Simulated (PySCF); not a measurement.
# C4H6Br2: runs on many settings, part 2 of 2

PySCF 2.14.0. Atoms count from 0.

## (6) Spin-spin couplings: PBE0/STO-3G

The job: settings as JSON, then the geometry in Å.

```
{"job": {"kind": "j", "xc": "PBE0", "basis": "STO-3G", "scf": {"level_shift": 2.0, "max_cycle": 63}}, "charge": 0, "multiplicity": 1}
Br     2.208687     1.490094     0.085101
C      1.078541    -0.086828    -0.174344
C      0.147967    -0.364548     1.011847
C     -1.016838     0.197806     0.190878
Br    -2.628703    -0.904471     0.123070
C     -0.139680     0.183314    -1.065167
H      1.748341    -0.888550    -0.478510
H      0.054617    -1.429651     1.218941
H      0.369442     0.158692     1.940026
H     -1.341061     1.190618     0.497613
H     -0.353537    -0.651868    -1.730983
H     -0.126577     1.104708    -1.644500
```

Level: PBE0/STO-3G indirect spin-spin coupling, non-relativistic, gas phase.

What it wrote:

```text
final grid: 103216 points
cycle   1  E = -5245.2076598750  dE = -6.028e+00  |g| = 8.508e-01  |ddm| = 4.267e+00
cycle   2  E = -5245.4186742152  dE = -2.110e-01  |g| = 4.904e-01  |ddm| = 6.765e-01
cycle   3  E = -5245.4823139689  dE = -6.364e-02  |g| = 3.680e-01  |ddm| = 3.236e-01
cycle   4  E = -5245.5143087407  dE = -3.199e-02  |g| = 2.915e-01  |ddm| = 2.160e-01
cycle   5  E = -5245.5333869888  dE = -1.908e-02  |g| = 2.366e-01  |ddm| = 1.661e-01
cycle   6  E = -5245.5457093857  dE = -1.232e-02  |g| = 1.919e-01  |ddm| = 1.307e-01
cycle   7  E = -5245.5535791759  dE = -7.870e-03  |g| = 1.563e-01  |ddm| = 1.019e-01
cycle   8  E = -5245.5587237669  dE = -5.145e-03  |g| = 1.276e-01  |ddm| = 8.140e-02
cycle   9  E = -5245.5621237765  dE = -3.400e-03  |g| = 1.042e-01  |ddm| = 6.581e-02
cycle  10  E = -5245.5643752010  dE = -2.251e-03  |g| = 8.515e-02  |ddm| = 5.319e-02
cycle  11  E = -5245.5658729087  dE = -1.498e-03  |g| = 6.964e-02  |ddm| = 4.321e-02
cycle  12  E = -5245.5668724766  dE = -9.996e-04  |g| = 5.699e-02  |ddm| = 3.527e-02
cycle  13  E = -5245.5675418091  dE = -6.693e-04  |g| = 4.664e-02  |ddm| = 2.883e-02
cycle  14  E = -5245.5679896737  dE = -4.479e-04  |g| = 3.821e-02  |ddm| = 2.359e-02
cycle  15  E = -5245.5682902461  dE = -3.006e-04  |g| = 3.131e-02  |ddm| = 1.932e-02
cycle  16  E = -5245.5684928342  dE = -2.026e-04  |g| = 2.564e-02  |ddm| = 1.587e-02
cycle  17  E = -5245.5686289091  dE = -1.361e-04  |g| = 2.100e-02  |ddm| = 1.303e-02
cycle  18  E = -5245.5687205329  dE = -9.162e-05  |g| = 1.721e-02  |ddm| = 1.071e-02
cycle  19  E = -5245.5687822198  dE = -6.169e-05  |g| = 1.412e-02  |ddm| = 8.807e-03
cycle  20  E = -5245.5688239354  dE = -4.172e-05  |g| = 1.159e-02  |ddm| = 7.255e-03
cycle  21  E = -5245.5688521634  dE = -2.823e-05  |g| = 9.499e-03  |ddm| = 5.983e-03
cycle  22  E = -5245.5688712221  dE = -1.906e-05  |g| = 7.799e-03  |ddm| = 4.937e-03
cycle  23  E = -5245.5688841340  dE = -1.291e-05  |g| = 6.404e-03  |ddm| = 4.076e-03
cycle  24  E = -5245.5688928948  dE = -8.761e-06  |g| = 5.259e-03  |ddm| = 3.369e-03
cycle  25  E = -5245.5688988415  dE = -5.947e-06  |g| = 4.320e-03  |ddm| = 2.787e-03
cycle  26  E = -5245.5689028817  dE = -4.040e-06  |g| = 3.549e-03  |ddm| = 2.307e-03
cycle  27  E = -5245.5689056274  dE = -2.746e-06  |g| = 2.919e-03  |ddm| = 1.910e-03
cycle  28  E = -5245.5689074985  dE = -1.871e-06  |g| = 2.400e-03  |ddm| = 1.584e-03
cycle  29  E = -5245.5689087740  dE = -1.276e-06  |g| = 1.975e-03  |ddm| = 1.314e-03
cycle  30  E = -5245.5689096449  dE = -8.709e-07  |g| = 1.626e-03  |ddm| = 1.092e-03
cycle  31  E = -5245.5689102406  dE = -5.957e-07  |g| = 1.340e-03  |ddm| = 9.082e-04
cycle  32  E = -5245.5689106485  dE = -4.080e-07  |g| = 1.104e-03  |ddm| = 7.562e-04
cycle  33  E = -5245.5689109284  dE = -2.799e-07  |g| = 9.104e-04  |ddm| = 6.301e-04
cycle  34  E = -5245.5689111205  dE = -1.921e-07  |g| = 7.512e-04  |ddm| = 5.254e-04
cycle  35  E = -5245.5689112527  dE = -1.322e-07  |g| = 6.199e-04  |ddm| = 4.384e-04
cycle  36  E = -5245.5689113437  dE = -9.100e-08  |g| = 5.121e-04  |ddm| = 3.663e-04
cycle  37  E = -5245.5689114065  dE = -6.279e-08  |g| = 4.232e-04  |ddm| = 3.063e-04
cycle  38  E = -5245.5689114499  dE = -4.340e-08  |g| = 3.500e-04  |ddm| = 2.565e-04
cycle  39  E = -5245.5689114800  dE = -3.008e-08  |g| = 2.897e-04  |ddm| = 2.150e-04
cycle  40  E = -5245.5689115008  dE = -2.085e-08  |g| = 2.400e-04  |ddm| = 1.804e-04
cycle  41  E = -5245.5689115153  dE = -1.451e-08  |g| = 1.989e-04  |ddm| = 1.515e-04
cycle  42  E = -5245.5689115254  dE = -1.009e-08  |g| = 1.650e-04  |ddm| = 1.274e-04
cycle  43  E = -5245.5689115325  dE = -7.029e-09  |g| = 1.370e-04  |ddm| = 1.072e-04
cycle  44  E = -5245.5689115374  dE = -4.928e-09  |g| = 1.138e-04  |ddm| = 9.026e-05
cycle  45  E = -5245.5689115409  dE = -3.475e-09  |g| = 9.462e-05  |ddm| = 7.610e-05
cycle  46  E = -5245.5689115433  dE = -2.400e-09  |g| = 7.875e-05  |ddm| = 6.425e-05
cycle  47  E = -5245.5689115450  dE = -1.706e-09  |g| = 6.558e-05  |ddm| = 5.427e-05
cycle  48  E = -5245.5689115462  dE = -1.203e-09  |g| = 5.468e-05  |ddm| = 4.589e-05
cycle  49  E = -5245.5689115470  dE = -8.376e-10  |g| = 4.564e-05  |ddm| = 3.884e-05
cycle  50  E = -5245.5689115476  dE = -6.112e-10  |g| = 3.812e-05  |ddm| = 3.291e-05
cycle  51  E = -5245.5689115480  dE = -4.093e-10  |g| = 3.186e-05  |ddm| = 2.791e-05
cycle  52  E = -5245.5689115483  dE = -3.110e-10  |g| = 2.666e-05  |ddm| = 2.368e-05
level shift removed, Fock matrix diagonalised once more
converged SCF energy = -5245.5689115483

Indirect spin-spin couplings (Hz)
  i      j    bonds     total        FC       PSO       DSO        SD
  1 C    2 C    1     25.364    25.132    -0.120     0.352         -
  1 C    3 C    2     -5.516    -5.550    -0.147     0.180         -
  1 C    5 C    1     25.350    25.116    -0.119     0.352         -
  1 C    6 H    1    120.749   119.946    -0.810     1.613         -
  1 C    7 H    2     -4.429    -4.762     0.114     0.219         -
  1 C    8 H    2     -5.032    -5.299     0.096     0.171         -
  1 C    9 H    3      1.527     1.505    -0.031     0.053         -
  1 C   10 H    2     -4.431    -4.766     0.115     0.220         -
  1 C   11 H    2     -5.037    -5.304     0.096     0.172         -
  2 C    3 C    1     25.639    25.390    -0.107     0.357         -
  2 C    5 C    2     -5.034    -4.955    -0.189     0.110         -
  2 C    6 H    2     -3.042    -3.170     0.060     0.068         -
  2 C    7 H    1    109.758   108.828    -0.357     1.287         -
  2 C    8 H    1    111.984   111.058    -0.355     1.281         -
  2 C    9 H    2     -3.473    -3.679     0.061     0.145         -
  2 C   10 H    3      1.112     1.195    -0.024    -0.060         -
  2 C   11 H    3      4.059     4.328     0.019    -0.288         -
  3 C    5 C    1     25.642    25.391    -0.107     0.357         -
  3 C    6 H    3      5.881     6.043     0.018    -0.180         -
  3 C    7 H    2     -5.705    -6.034     0.093     0.236         -
  3 C    8 H    2     -4.190    -4.434     0.054     0.189         -
  3 C    9 H    1    120.019   119.121    -0.786     1.684         -
  3 C   10 H    2     -5.702    -6.031     0.093     0.236         -
  3 C   11 H    2     -4.189    -4.433     0.054     0.189         -
  5 C    6 H    2     -3.040    -3.168     0.060     0.068         -
  5 C    7 H    3      1.111     1.195    -0.024    -0.060         -
  5 C    8 H    3      4.061     4.330     0.019    -0.289         -
  5 C    9 H    2     -3.475    -3.681     0.061     0.145         -
  5 C   10 H    1    109.814   108.885    -0.357     1.286         -
  5 C   11 H    1    112.015   111.089    -0.355     1.281         -
  6 H    7 H    3      6.502     5.643    -0.095     0.953         -
  6 H    8 H    3      1.629     2.517     0.374    -1.263         -
  6 H    9 H    4     -1.553    -0.184     0.459    -1.827         -
  6 H   10 H    3      6.498     5.639    -0.095     0.954         -
  6 H   11 H    3      1.628     2.516     0.374    -1.262         -
  7 H    8 H    2    -13.652   -12.870     0.490    -1.272         -
  7 H    9 H    3      5.654     6.949     0.491    -1.786         -
  7 H   11 H    4     -2.611    -1.181     0.480    -1.910         -
  8 H    9 H    3      6.691     5.709    -0.104     1.085         -
  8 H   10 H    4     -2.610    -1.180     0.480    -1.910         -
  8 H   11 H    4      1.559     2.556     0.327    -1.324         -
  9 H   10 H    3      5.652     6.947     0.491    -1.786         -
  9 H   11 H    3      6.691     5.709    -0.104     1.086         -
 10 H   11 H    2    -13.632   -12.848     0.490    -1.274         -
```

Run time: 16 s. Hardware: 1 thread, shared host.

A normal end doesn't make this result sound: the basis STO-3G is minimal. Its HOMO lies at -5.03 eV, against -9.13 eV in step 3 (CAM-B3LYP/6-31G), a different level, so the two don't compare directly.

## (7) Comparing the runs: electronic excitations

Excitations and ground-state properties, with basis size and wall time:

```tsv
run	lowest singlet (eV)	brightest (eV)	f	gap (eV)	α (Å³)	μ (D)	functions	time
PBE/6-311G**	5.27	5.41	0.004	5.16	11.20	0.73	196	52 s
BHandHLYP/cc-pVDZ in water	6.59	8.29	0.104	10.02	13.48	1.00	140	25 s
PBE0/def2-SVPD in chloroform	6.02	7.72	0.221	7.48	16.81	0.98	210	69 s
```

## (8) Outcome

The summary covers parts 1 to 2.

```
                                       quantity                                            value
                  lowest singlet (PBE/6-311G**)                      5.27 eV (235 nm), f = 0.003
       brightest single state of those computed                      state 4, 5.41 eV, f = 0.004
                                 lowest triplet                                          4.99 eV
          surface potential, least and greatest                               -0.54 V and 1.15 V
largest coupling of the table (CAM-B3LYP/6-31G)                          ¹J(C,H) C1–H6, 175.0 Hz
                    range of the lowest singlet                                  5.27 to 6.59 eV
                  property runs in this session  5, of which 0 failed and 1 gave unsound results
```

Single values in the summary come from the first run of each kind that ended normally (PBE/6-311G**; CAM-B3LYP/6-31G), which need not be the best level. The lowest singlet, at 5.27 eV, is HOMO→LUMO 0.91 and is weak; of the 6 states computed, the strongest absorption comes from state 4 at 5.41 eV. The lowest triplet lies 0.28 eV below the lowest singlet. By nearest atom (PBE/6-311G**), the HOMO sits on Br4 46 %; Br0 34 % and the LUMO on Br0 36 %; C1 25 %. Of the pairs tabulated at CAM-B3LYP/6-31G, C1–H6 (mean over like pairs) couples most strongly (175.0 Hz; Fermi contact 173.5 Hz). Couplings across rotatable bonds belong to this one conformer; where others are populated, the observed values are averages. The lowest singlet runs from 5.27 eV (PBE/6-311G**) to 6.59 eV (BHandHLYP/cc-pVDZ in water), while the orbital gap spans 5.16 to 10.02 eV. The lowest state need not be the same one in every run. The runs solved for a few states only, so the brightest column depends on that window. Spin-orbit coupling is left out, which matters for shieldings and couplings at and beside the heavy atoms. Couplings from bases without tight functions are rough.
